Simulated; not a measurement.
# K3ErC2: what a guessed cell relaxes into, part 2 of 3

Aim: relax a trial structure of K3ErC2 and see where it ends.

DFT PBE, scalar-relativistic, plane waves, PAW; 4f electrons in the core of a trivalent norm-conserving potential.

**3. Rough relaxation on the coarse mesh**

input.yaml reads:

```yaml
crystal:
  lattice:
    - [4.51978281, 0.0, 0.0]
    - [0.0, 4.51978281, 0.0]
    - [0.0, 0.0, 9.13920977]
  atoms:
    - { symbol: K, position: [0.5, 0.5, 0.5] }
    - { symbol: K, position: [0.0, 0.0, 0.84491664] }
    - { symbol: K, position: [0.0, 0.0, 0.15508336] }
    - { symbol: Er, position: [0.0, 0.0, 0.5] }
    - { symbol: C, position: [0.5, 0.0, 0.0] }
    - { symbol: C, position: [0.0, 0.5, 0.0] }
basis:
  ecutwfc: 770
kpoints:
  mp_grid: { grid: [4, 4, 2] }
hamiltonian:
  xc: pbe
  pseudopotentials:
    kind: paw
    paw: { Er: "pseudopotentials/pbe/nc/lanthanide_3plus/Er.nc.paw" }
scf:
  occupations: { method: gaussian, width: 0.1 }
  lower_state_search: "off"
output:
  forces: true
  stress: true
  eigenvalues: true
relax:
  adjacent_minimum: "off"
  f_tol: 0.04
  max_steps: 70
  cell: { stress_tol: 0.4 }
```

Run with:

```sh
> dft run input.yaml --threads 1 --pin off --max-ram 2560MiB --backend cpu --events-out ev --progress --plain --runs-dir out
```

What it wrote:

```text
Warning: RAYON_NUM_THREADS=1 ignored (pool sized by the plan → 1); use --threads N
Er: read from a norm-conserving record beside PAW files; such a site has no one-centre terms, and under a hybrid no exact exchange with its core (scaled_semilocal), whatever hamiltonian.pseudopotentials.frozen_core_exchange says
Engine: dft, x86_64-unknown-linux-gnu
Pseudopotentials: kind: paw
Pseudopotential: K, paw, valence charge 9, recommended cutoff 420 eV (normal), K.paw
Pseudopotential: Er, nc, valence charge 11, recommended cutoff 761.918815 eV (normal), <dir>
Pseudopotential: C, paw, valence charge 4, recommended cutoff 420 eV (normal), C.paw
Functional definition: PBE
  parameter kappa = 0.804
  parameter beta = 0.06672455060314922
  exchange = pbe_x(kappa = kappa, mu = beta*pi^2/3)
  correlation = pbe_c(beta = beta)
Crystal: 6 atoms, lattice volume = 186.700 Å³
Basis set: ecut = 770 eV, 9029 PW (Γ), exchange–correlation on 90×90×180 points (8 copies of the dense FFT grid, shifted against one another)
Bands: 29, of which v1, the nominal top of the filled ones, is band 23 counted from 1 (22 counted from 0)
Symmetry: 16 space group operations
Space group: P4/mmm (ITA 123), of the structure as read, at distance tolerance 5.7e-5 Å
k-points: 12 of 32
Non-local potential: K, projectors of the file, l = 0: 3, l = 1: 2, l = 2: 2
Non-local potential: Er, projectors of the file, l = 0: 2, l = 1: 2, l = 2: 2, l = 3: 1
Non-local potential: C, projectors of the file, l = 0: 2, l = 1: 2, l = 2: 1
PAW form: soft (Blöchl's): semilocal exchange-correlation on the pseudo side does not see the compensation charge
PAW one-centre angular grid: K, 110 points (default); XC on 64 Gauss nodes
PAW one-centre angular grid: C, 110 points (default); XC on 64 Gauss nodes
Initial density: superposition of atomic densities (chi_scale 0.1, normalization cell, long waves kept (reshape's long-wave potential 0.86 eV rms))
Initial wavefunctions: pseudopotential atomic-orbital guess
Functional: x = pbe(κ = 0.804, μ = 0.2195149727645171), c = pbe(β = 0.06672455060314922)
SCF iter   1: F=—  HF=-6335.450468 eV  |F-HF|=—  |Δ(HF+E_count)|=         —  Δρ=1.14e-1  dr2=2.02e2  ethr=3.10e-3  ⟨swp⟩=6.2  Hψ=1526  notcnv=0
preconditioner: auto → Kerker (q_TF=auto, 2.160 Å⁻¹)  [metal: Δε(μ)=0.008 eV  Ē_g=3.531 eV  σ=0.100 eV  W_gap=0.05  n_scr=38 (ndim 8)  ℏωp=10.2 eV  f_vac=0.000  D(μ)=7.61/eV (n_scr^D=54)]
SCF iter   2: F=—  HF=-6333.637307 eV  |F-HF|=—  |Δ(HF+E_count)|=    1.81e0  Δρ=1.07e-1  dr2=8.11e1  ethr=3.10e-3  ⟨swp⟩=3.8  Hψ=886  notcnv=0  defer=3
SCF iter   3: F=—  HF=-6328.052594 eV  |F-HF|=—  |Δ(HF+E_count)|=    5.58e0  Δρ=3.24e-2  dr2=5.73e0  ethr=3.10e-3  ⟨swp⟩=3.1  Hψ=643  notcnv=0  defer=12
SCF iter   4: F=—  HF=-6327.721444 eV  |F-HF|=—  |Δ(HF+E_count)|=   3.31e-1  Δρ=2.24e-2  dr2=7.60e0  ethr=3.10e-3  ⟨swp⟩=3.0  Hψ=591  notcnv=0  defer=3
SCF iter   5: F=—  HF=-6327.478708 eV  |F-HF|=—  |Δ(HF+E_count)|=   2.43e-1  Δρ=1.73e-2  dr2=2.16e0  ethr=3.10e-3  ⟨swp⟩=3.1  Hψ=573  notcnv=0  defer=3
SCF iter   6: F=—  HF=-6327.434770 eV  |F-HF|=—  |Δ(HF+E_count)|=   4.39e-2  Δρ=1.02e-2  dr2=6.02e-1  ethr=3.10e-3  ⟨swp⟩=1.2  Hψ=422  notcnv=0  defer=2
SCF iter   7: F=—  HF=-6327.422028 eV  |F-HF|=—  |Δ(HF+E_count)|=   1.27e-2  Δρ=7.34e-3  dr2=2.60e-1  ethr=1.31e-3  ⟨swp⟩=1.4  Hψ=351  notcnv=0  defer=2
SCF iter   8: F=—  HF=-6327.413630 eV  |F-HF|=—  |Δ(HF+E_count)|=   8.40e-3  Δρ=3.04e-3  dr2=1.06e-1  ethr=5.64e-4  ⟨swp⟩=1.0  Hψ=346  notcnv=0  defer=2
SCF iter   9: F=—  HF=-6327.408529 eV  |F-HF|=—  |Δ(HF+E_count)|=   5.10e-3  Δρ=1.95e-3  dr2=1.12e-2  ethr=2.31e-4  ⟨swp⟩=1.0  Hψ=346  notcnv=0  defer=2
SCF iter  10: F=—  HF=-6327.406721 eV  |F-HF|=—  |Δ(HF+E_count)|=   1.81e-3  Δρ=6.65e-4  dr2=4.13e-3  ethr=2.45e-5  ⟨swp⟩=1.9  Hψ=407  notcnv=0  defer=2
SCF iter  11: F=—  HF=-6327.406640 eV  |F-HF|=—  |Δ(HF+E_count)|=   8.13e-5  Δρ=2.01e-4  dr2=2.56e-4  ethr=8.97e-6  ⟨swp⟩=1.1  Hψ=348  notcnv=0  defer=2
SCF iter  12: F=—  HF=-6327.406638 eV  |F-HF|=—  |Δ(HF+E_count)|=   1.52e-6  Δρ=2.98e-5  dr2=2.74e-6  ethr=5.57e-7  ⟨swp⟩=2.0  Hψ=384  notcnv=0  defer=2
SCF iter  13: F=—  HF=-6327.406576 eV  |F-HF|=—  |Δ(HF+E_count)|=   6.22e-5  Δρ=8.73e-6  dr2=2.36e-7  ethr=5.96e-9  ⟨swp⟩=2.2  Hψ=559  notcnv=0  defer=2
SCF iter  14: F=-6327.406576 eV  HF=-6327.406576 eV  |F-HF|=4.46e-8  |Δ(HF+E_count)|=  5.42e-10  Δρ=2.98e-6  dr2=8.38e-8  ethr=2.17e-10  ⟨swp⟩=7.8  Hψ=1653  notcnv=0
SCF 1 converged in 14 iterations: F = -6327.406576 eV  dr2 = 8.38e-8
relax step   1: F+E_penalty+E_count = -6327.40657585 eV  Δ(F+E_penalty+E_count) = +0.000e0 eV  max|allowed force component| = 9.873e-1 eV/Å  Δτ_max = 0.0000 Å  P = +4.492 GPa  Ω = 186.700 Å³  (14 SCF iters, dr2 threshold 1.00e-7 eV, accepted)
Crystal: 6 atoms, lattice volume = 202.433 Å³
Basis set: ecut = 770 eV, 9847 PW (Γ), exchange–correlation on 90×90×180 points (8 copies of the dense FFT grid, shifted against one another)
Initial density: handed on by an earlier stage of this run
Initial wavefunctions: those handed on with the density
SCF iter   1: F=—  HF=-6328.079057 eV  |F-HF|=—  |Δ(HF+E_count)|=         —  Δρ=2.08e-2  dr2=6.41e0  ethr=3.10e-3  ⟨swp⟩=6.4  Hψ=1356  notcnv=0
preconditioner: auto → LDOS  [insulator: Δε(μ)=0.128 eV  Ē_g=9.749 eV  σ=0.100 eV  W_gap=0.61  n_scr=38 (ndim 8)  ℏωp=14.8 eV  f_vac=0.063  D(μ)=7.25/eV (n_scr^D=54)  ε∞_Penn≈3.3  β→1.0]
SCF iter   2: F=—  HF=-6328.029455 eV  |F-HF|=—  |Δ(HF+E_count)|=   4.96e-2  Δρ=1.81e-2  dr2=4.62e0  ethr=3.10e-3  ⟨swp⟩=2.1  Hψ=498  notcnv=0
SCF iter   3: F=—  HF=-6327.923271 eV  |F-HF|=—  |Δ(HF+E_count)|=   1.06e-1  Δρ=5.16e-3  dr2=4.33e-1  ethr=3.10e-3  ⟨swp⟩=1.0  Hψ=348  notcnv=0
SCF iter   4: F=—  HF=-6327.913764 eV  |F-HF|=—  |Δ(HF+E_count)|=   9.51e-3  Δρ=1.68e-3  dr2=1.40e-2  ethr=9.41e-4  ⟨swp⟩=1.3  Hψ=397  notcnv=0
SCF iter   5: F=—  HF=-6327.913251 eV  |F-HF|=—  |Δ(HF+E_count)|=   5.13e-4  Δρ=1.13e-3  dr2=4.15e-3  ethr=3.05e-5  ⟨swp⟩=1.2  Hψ=422  notcnv=0
SCF iter   6: F=—  HF=-6327.913193 eV  |F-HF|=—  |Δ(HF+E_count)|=   5.79e-5  Δρ=5.16e-4  dr2=1.78e-3  ethr=9.03e-6  ⟨swp⟩=1.0  Hψ=346  notcnv=0
SCF iter   7: F=—  HF=-6327.913239 eV  |F-HF|=—  |Δ(HF+E_count)|=   4.63e-5  Δρ=1.74e-4  dr2=7.53e-5  ethr=3.88e-6  ⟨swp⟩=1.0  Hψ=346  notcnv=0
SCF iter   8: F=—  HF=-6327.913191 eV  |F-HF|=—  |Δ(HF+E_count)|=   4.78e-5  Δρ=5.82e-5  dr2=2.41e-5  ethr=1.64e-7  ⟨swp⟩=2.6  Hψ=518  notcnv=0
SCF iter   9: F=—  HF=-6327.913192 eV  |F-HF|=—  |Δ(HF+E_count)|=   2.32e-7  Δρ=2.20e-5  dr2=1.12e-6  ethr=5.24e-8  ⟨swp⟩=1.0  Hψ=346  notcnv=0
SCF iter  10: F=-6327.913192 eV  HF=-6327.913192 eV  |F-HF|=1.48e-8  |Δ(HF+E_count)|=   5.85e-8  Δρ=4.84e-6  dr2=5.01e-8  ethr=1.30e-9  ⟨swp⟩=7.5  Hψ=1496  notcnv=0
SCF 2 converged in 10 iterations: F = -6327.913192 eV  dr2 = 5.01e-8
relax step   2: F+E_penalty+E_count = -6327.91319159 eV  Δ(F+E_penalty+E_count) = -5.066e-1 eV  max|allowed force component| = 1.883e-1 eV/Å  Δτ_max = 0.1175 Å  P = +2.216 GPa  Ω = 202.433 Å³  energy of the carried Pulay correction = -1.241e-4 eV  (10 SCF iters, dr2 threshold 6.00e-7 eV, accepted)
Crystal: 6 atoms, lattice volume = 215.882 Å³
Basis set: ecut = 770 eV, 10449 PW (Γ), exchange–correlation on 90×90×180 points (8 copies of the dense FFT grid, shifted against one another)
SCF iter   1: F=—  HF=-6328.339602 eV  |F-HF|=—  |Δ(HF+E_count)|=         —  Δρ=2.22e-2  dr2=7.68e0  ethr=3.10e-3  ⟨swp⟩=7.4  Hψ=1455  notcnv=0
preconditioner: auto → LDOS  [metal: Δε(μ)=0.011 eV  Ē_g=3.554 eV  σ=0.100 eV  W_gap=0.06  n_scr=38 (ndim 8)  ℏωp=9.5 eV  f_vac=0.072  D(μ)=9.42/eV (n_scr^D=76)  β→1.0]
SCF iter   2: F=—  HF=-6328.506403 eV  |F-HF|=—  |Δ(HF+E_count)|=   1.67e-1  Δρ=2.49e-2  dr2=1.23e1  ethr=3.10e-3  ⟨swp⟩=3.2  Hψ=501  notcnv=0  defer=2
SCF iter   3: F=—  HF=-6328.279390 eV  |F-HF|=—  |Δ(HF+E_count)|=   2.27e-1  Δρ=1.65e-2  dr2=5.29e0  ethr=3.10e-3  ⟨swp⟩=1.1  Hψ=363  notcnv=0  defer=1
SCF iter   4: F=—  HF=-6328.183294 eV  |F-HF|=—  |Δ(HF+E_count)|=   9.61e-2  Δρ=5.44e-3  dr2=5.09e-1  ethr=3.10e-3  ⟨swp⟩=1.1  Hψ=434  notcnv=0
SCF iter   5: F=—  HF=-6328.174018 eV  |F-HF|=—  |Δ(HF+E_count)|=   9.28e-3  Δρ=1.64e-3  dr2=2.71e-2  ethr=1.11e-3  ⟨swp⟩=1.2  Hψ=390  notcnv=0
SCF iter   6: F=—  HF=-6328.174132 eV  |F-HF|=—  |Δ(HF+E_count)|=   1.14e-4  Δρ=1.42e-3  dr2=2.52e-2  ethr=5.90e-5  ⟨swp⟩=1.0  Hψ=348  notcnv=0
SCF iter   7: F=—  HF=-6328.173677 eV  |F-HF|=—  |Δ(HF+E_count)|=   4.55e-4  Δρ=7.60e-4  dr2=5.13e-3  ethr=5.49e-5  ⟨swp⟩=1.0  Hψ=348  notcnv=0
SCF iter   8: F=—  HF=-6328.173543 eV  |F-HF|=—  |Δ(HF+E_count)|=   1.34e-4  Δρ=2.98e-4  dr2=5.98e-4  ethr=1.11e-5  ⟨swp⟩=1.0  Hψ=348  notcnv=0
SCF iter   9: F=—  HF=-6328.173469 eV  |F-HF|=—  |Δ(HF+E_count)|=   7.41e-5  Δρ=1.07e-4  dr2=1.38e-4  ethr=1.30e-6  ⟨swp⟩=1.0  Hψ=348  notcnv=0
SCF iter  10: F=—  HF=-6328.173466 eV  |F-HF|=—  |Δ(HF+E_count)|=   3.55e-6  Δρ=3.66e-5  dr2=6.15e-6  ethr=2.99e-7  ⟨swp⟩=1.1  Hψ=349  notcnv=0
SCF iter  11: F=-6328.173466 eV  HF=-6328.173466 eV  |F-HF|=3.93e-8  |Δ(HF+E_count)|=   4.19e-8  Δρ=1.11e-5  dr2=2.33e-7  ethr=1.30e-9  ⟨swp⟩=5.3  Hψ=1766  notcnv=0
SCF 3 converged in 11 iterations: F = -6328.173466 eV  dr2 = 2.33e-7
relax step   3: F+E_penalty+E_count = -6328.17346569 eV  Δ(F+E_penalty+E_count) = -2.603e-1 eV  max|allowed force component| = 2.574e-2 eV/Å  Δτ_max = 0.0530 Å  P = +1.417 GPa  Ω = 215.882 Å³  energy of the carried Pulay correction = -2.226e-4 eV  (11 SCF iters, dr2 threshold 6.00e-7 eV, accepted)
[... 13 lines left out ...]
relax step   4: F+E_penalty+E_count = -6328.33014267 eV  Δ(F+E_penalty+E_count) = -1.567e-1 eV  max|allowed force component| = 3.134e-3 eV/Å  Δτ_max = 0.0151 Å  P = +0.716 GPa  Ω = 228.148 Å³  energy of the carried Pulay correction = -3.068e-4 eV  (9 SCF iters, dr2 threshold 6.00e-7 eV, accepted)
[... 14 lines left out ...]
relax step   5: F+E_penalty+E_count = -6328.41815268 eV  Δ(F+E_penalty+E_count) = -8.801e-2 eV  max|allowed force component| = 2.487e-2 eV/Å  Δτ_max = 0.0146 Å  P = +0.229 GPa  Ω = 238.844 Å³  energy of the carried Pulay correction = -3.764e-4 eV  (9 SCF iters, dr2 threshold 6.00e-7 eV, accepted)
[... 14 lines left out ...]
relax step   6: F+E_penalty+E_count = -6328.46362116 eV  Δ(F+E_penalty+E_count) = -4.547e-2 eV  max|allowed force component| = 1.159e-2 eV/Å  Δτ_max = 0.0091 Å  P = +0.120 GPa  Ω = 240.947 Å³  energy of the carried Pulay correction = -3.897e-4 eV  (10 SCF iters, dr2 threshold 6.00e-7 eV, accepted)
[... 14 lines left out ...]
relax step   7: F+E_penalty+E_count = -6328.47092876 eV  Δ(F+E_penalty+E_count) = -7.308e-3 eV  max|allowed force component| = 1.900e-2 eV/Å  Δτ_max = 0.0027 Å  P = -0.097 GPa  Ω = 245.165 Å³  energy of the carried Pulay correction = -4.160e-4 eV  (9 SCF iters, dr2 threshold 4.04e-7 eV, accepted)
Basis set: ecut = 770 eV, 11913 PW (Γ), exchange–correlation on 90×90×216 points (8 copies of the dense FFT grid, shifted against one another)
Initial wavefunctions: pseudopotential atomic-orbital guess (no wavefunctions were taken with the density)
iter 1 solved again at ethr=3.41e-5 eV; its pass at ethr=3.10e-3 eV (dr2=1.57e-2 eV) is discarded
SCF iter   1: F=—  HF=-6328.511885 eV  |F-HF|=—  |Δ(HF+E_count)|=         —  Δρ=8.66e-4  dr2=1.56e-4  ethr=3.41e-5  ⟨swp⟩=1.9  Hψ=1929  notcnv=0
eigensolver tolerance schedule: the retry pair's looser diagonalisation over-reported the residual by 99.34 of it (diagonalisation noise at an unbounded share of the residual, at the tolerance the schedule requests for it); recorded, not acted on — ethr = c·dr2/N_el stays at c = 1.0e-1
preconditioner: auto → LDOS  [metal: Δε(μ)=0.003 eV  Ē_g=3.371 eV  σ=0.100 eV  W_gap=0.02  n_scr=38 (ndim 8)  ℏωp=8.9 eV  f_vac=0.112  D(μ)=18.33/eV (n_scr^D=200)  β→1.0]
SCF iter   2: F=—  HF=-6328.512269 eV  |F-HF|=—  |Δ(HF+E_count)|=   3.84e-4  Δρ=7.14e-5  dr2=3.35e-6  ethr=3.40e-7  ⟨swp⟩=2.5  Hψ=643  notcnv=0
SCF iter   3: F=—  HF=-6328.512316 eV  |F-HF|=—  |Δ(HF+E_count)|=   4.75e-5  Δρ=1.24e-5  dr2=7.48e-7  ethr=7.28e-9  ⟨swp⟩=2.0  Hψ=635  notcnv=0
SCF iter   4: F=—  HF=-6328.512316 eV  |F-HF|=—  |Δ(HF+E_count)|=   5.45e-8  Δρ=8.09e-6  dr2=3.75e-7  ethr=1.63e-9  ⟨swp⟩=2.0  Hψ=603  notcnv=0
SCF iter   5: F=—  HF=-6328.512316 eV  |F-HF|=—  |Δ(HF+E_count)|=   1.24e-8  Δρ=5.57e-6  dr2=1.05e-7  ethr=8.15e-10  ⟨swp⟩=2.0  Hψ=529  notcnv=0
SCF iter   6: F=—  HF=-6328.512316 eV  |F-HF|=—  |Δ(HF+E_count)|=   1.58e-8  Δρ=3.02e-6  dr2=3.40e-8  ethr=2.27e-10  ⟨swp⟩=2.3  Hψ=477  notcnv=0
SCF iter   7: F=—  HF=-6328.512316 eV  |F-HF|=—  |Δ(HF+E_count)|=   2.01e-9  Δρ=2.39e-6  dr2=3.05e-8  ethr=7.40e-11  ⟨swp⟩=2.0  Hψ=542  notcnv=0
SCF iter   8: F=—  HF=-6328.512316 eV  |F-HF|=—  |Δ(HF+E_count)|=   3.57e-9  Δρ=8.65e-7  dr2=4.24e-9  ethr=6.64e-11  ⟨swp⟩=2.3  Hψ=513  notcnv=0
SCF iter   9: F=-6328.512316 eV  HF=-6328.512316 eV  |F-HF|=4.24e-10  |Δ(HF+E_count)|=  7.49e-10  Δρ=4.35e-7  dr2=8.31e-10  ethr=8.35e-12  ⟨swp⟩=4.1  Hψ=1071  notcnv=0
SCF 8 converged in 9 iterations: F = -6328.512316 eV  dr2 = 8.31e-10
relax step   8: F+E_penalty+E_count = -6328.51231636 eV  Δ(F+E_penalty+E_count) = -4.139e-2 eV  max|allowed force component| = 1.891e-2 eV/Å  Δτ_max = 0.0000 Å  P = +0.080 GPa  Ω = 245.165 Å³  stress off target by 3.22e-1 GPa  SCF on the basis re-selected at this cell (its energy is not comparable with the rows above)  (9 SCF iters)
basis re-selected at this cell: Δ(F+E_penalty+E_count) = -4.139e-2 eV, ΔP = +0.177 GPa vs the last step (what re-selecting the basis moved, of the pressure what is left beyond the Pulay correction that the steps carried, after the strain that the cell walked since its last selection, with what the two solves' SCF thresholds leave and, on support functions, any second-order correction that the steps lacked; it is no measure of the basis error at this ecutwfc). The dense FFT grid was sized anew with the basis: this SCF ran on 45×45×108 points, the steps before it on 45×45×90, so part of this shift can come from that change (see relax.cell in the input reference). This SCF's stress stands 3.22e-1 GPa from its target on what of the cell is left free (relax.cell.stress_tol is 4.00e-1 GPa) and its largest allowed force component is 1.89e-2 eV/Å (relax.f_tol is 4.00e-2 eV/Å): within both
SCF converged after 9 iterations
Free energy (F): -6328.512316 eV
Harris-Foulkes:  -6328.512316 eV  (|F-HF|=4.24e-10)
Internal energy: -6328.420634 eV  (E = F + TS)
E sigma→0 (E₀):  -6328.466475 eV
Entropy (-TS):   -0.091682 eV (-15.280 meV/atom)
Fermi energy:    2.571097 eV
--- Per-component energies (eV) ---
  E_band       = -621.034440
  E_kinetic    = 1210.572888
  E_local      = -3372.710713  (includes V_loc(G=0)·N_el)
  E_nonlocal   = 90.836150
  E_hartree    = 1174.278660
  E_xc         = -801.280959
  E_vxc        = -802.584447  (∫ρ·V_xc dr)
  E_paw        = -2540.593775  (= ΣΔE_a)
  E_vpaw       = -95.704777  (= ΣTr[D̂ρ^β])
  E_aug_tail   = -0.000001  (compensation charges beyond the density's cutoff)
  E_ewald      = -2089.522886
  E_smearing   = -0.091682  (= −TS)
  E_closure    = -0.000000  (closes the sum)
  Σ components = -6328.512316   (vs F -6328.512316, Δ=0.00e0)
--- Forces (eV/Å), atoms counted from 1 ---
  atom   1  K      0.00000000     0.00000000     0.00000000
  atom   2  K      0.00000000     0.00000000     0.01891496
  atom   3  K      0.00000000     0.00000000    -0.01891496
  atom   4  Er     0.00000000     0.00000000     0.00000000
  atom   5  C     -0.00000000     0.00000000     0.00000000
  atom   6  C      0.00000000     0.00000000     0.00000000
  max |Σ_I F_I| component: 9.27e-30 eV/Å
--- Stress (GPa, compression-positive) ---
       -0.040990      -0.000000       0.000000
       -0.000000      -0.040990       0.000000
        0.000000       0.000000       0.322043
  P = ⅓ Tr σ = 0.0800 GPa (0.800 kbar)
--- Band table (eV; the first three rows and the last of 12) ---
  k-point 0: bands = ["-50.0944", "-28.8214", "-27.4768", "-27.4626", "-23.9660", "-23.8083", "-23.8083", "-12.3964", "-12.3964", "-12.3046", "-11.1729", "-10.9718", "-10.9718", "-10.9430", "-10.9416", "-10.9416", "-6.1221", "-4.9133", "-0.5776", "1.4310", "1.7106", "1.9332", "1.9332", "2.7445", "2.8063", "2.8507", "3.3047", "3.7009", "3.7009"]
  k-point 1: bands = ["-50.0944", "-28.8214", "-27.4769", "-27.4626", "-23.9660", "-23.8083", "-23.8083", "-12.3964", "-12.3964", "-12.3046", "-11.1716", "-10.9718", "-10.9718", "-10.9443", "-10.9415", "-10.9415", "-6.1217", "-4.9133", "-0.5912", "1.5822", "1.7094", "1.9328", "1.9328", "2.4354", "2.8094", "2.9112", "3.3047", "3.6988", "3.6988"]
  k-point 2: bands = ["-50.0942", "-28.8227", "-27.4757", "-27.4616", "-23.9653", "-23.8098", "-23.8065", "-12.4489", "-12.4134", "-12.3030", "-11.1592", "-11.0168", "-10.9715", "-10.9693", "-10.9396", "-10.9393", "-5.9497", "-5.0969", "0.0287", "1.7257", "2.1053", "2.1344", "2.1644", "2.7282", "2.7809", "3.0207", "3.5950", "3.6400", "3.6484"]
  k-point 11: bands = ["-50.0939", "-28.8172", "-27.4723", "-27.4584", "-23.9633", "-23.8255", "-23.8255", "-12.4416", "-12.4416", "-12.2935", "-11.1119", "-11.0571", "-11.0571", "-10.9954", "-10.9954", "-10.9298", "-5.4379", "-5.4379", "1.2687", "1.3237", "2.0276", "2.5336", "2.5336", "2.6370", "2.6370", "2.7293", "3.7209", "3.8653", "3.8653"]
--- Relaxed structure (7 steps of the walk, 7 accepted, 1 SCFs on fresh bases) ---
  F+E_penalty+E_count = -6328.51231636 eV   max|allowed force component| = 1.891e-2 eV/Å   (the final SCF, on the basis selected at the relaxed cell)
  cell:  # Å, volume = 245.1652 Å³
    - [4.575438738317801, 1.2184286790419448e-33, 0.0]
    - [1.2184286790419448e-33, 4.575438738317801, 0.0]
    - [0.0, 0.0, 11.710983878117078]
  atoms:
    - { symbol: K, position: [0.5, 0.5, 0.5] }
    - { symbol: K, position: [1.2504531913013668e-35, -1.553530309769862e-36, 0.8424062839059101] }
    - { symbol: K, position: [9.508437744171791e-36, 4.438658027913892e-37, 0.15759371609409015] }
    - { symbol: Er, position: [-2.66527543769892e-35, -3.883825774424655e-37, 0.5] }
    - { symbol: C, position: [0.5, -7.212819295360038e-37, 0.0] }
    - { symbol: C, position: [2.4239234074311016e-35, 0.5, 0.0] }
```

It took 3.6 min on 1 thread of Intel Xeon at 2.50GHz (Skylake/Cascade Lake), shared host; peak memory 0.7 GiB.

Relaxation path:

| step | energy from step 1 (eV/cell) | largest force component (eV/Å) | pressure (GPa) | volume (Å³) |
| --- | --- | --- | --- | --- |
| 1 | 0.0000 | 0.9873 | 4.49 | 186.70 |
| 2 | -0.5066 | 0.1883 | 2.22 | 202.43 |
| 3 | -0.7669 | 0.0257 | 1.42 | 215.88 |
| 4 | -0.9236 | 0.0031 | 0.72 | 228.15 |
| 5 | -1.0116 | 0.0249 | 0.23 | 238.84 |
| 6 | -1.0570 | 0.0116 | 0.12 | 240.95 |
| 7 | -1.0644 | 0.0190 | -0.10 | 245.17 |
| 8 | -1.1057 | 0.0189 | 0.08 | 245.17 |

Step 1 is the start. Step 8 repeats the geometry before it on a plane-wave basis chosen anew for that cell, so its energy need not be comparable with the rows above.

|  | before | after | change |
| --- | --- | --- | --- |
| a (Å) | 4.520 | 4.575 | +1.2 % |
| b (Å) | 4.520 | 4.575 | +1.2 % |
| c (Å) | 9.139 | 11.711 | +28.1 % |
| volume (Å³/atom) | 31.12 | 40.86 | +31.3 % |
| shortest distance (Å) | 2.668 | 2.939 | +10.2 % |
| space group (0.01 Å) | P4/mmm | P4/mmm | same |

Forces and stress were held to the start's 16 operations: a distortion of lower symmetry was not tested.

(Continued in part 3 of 3.)
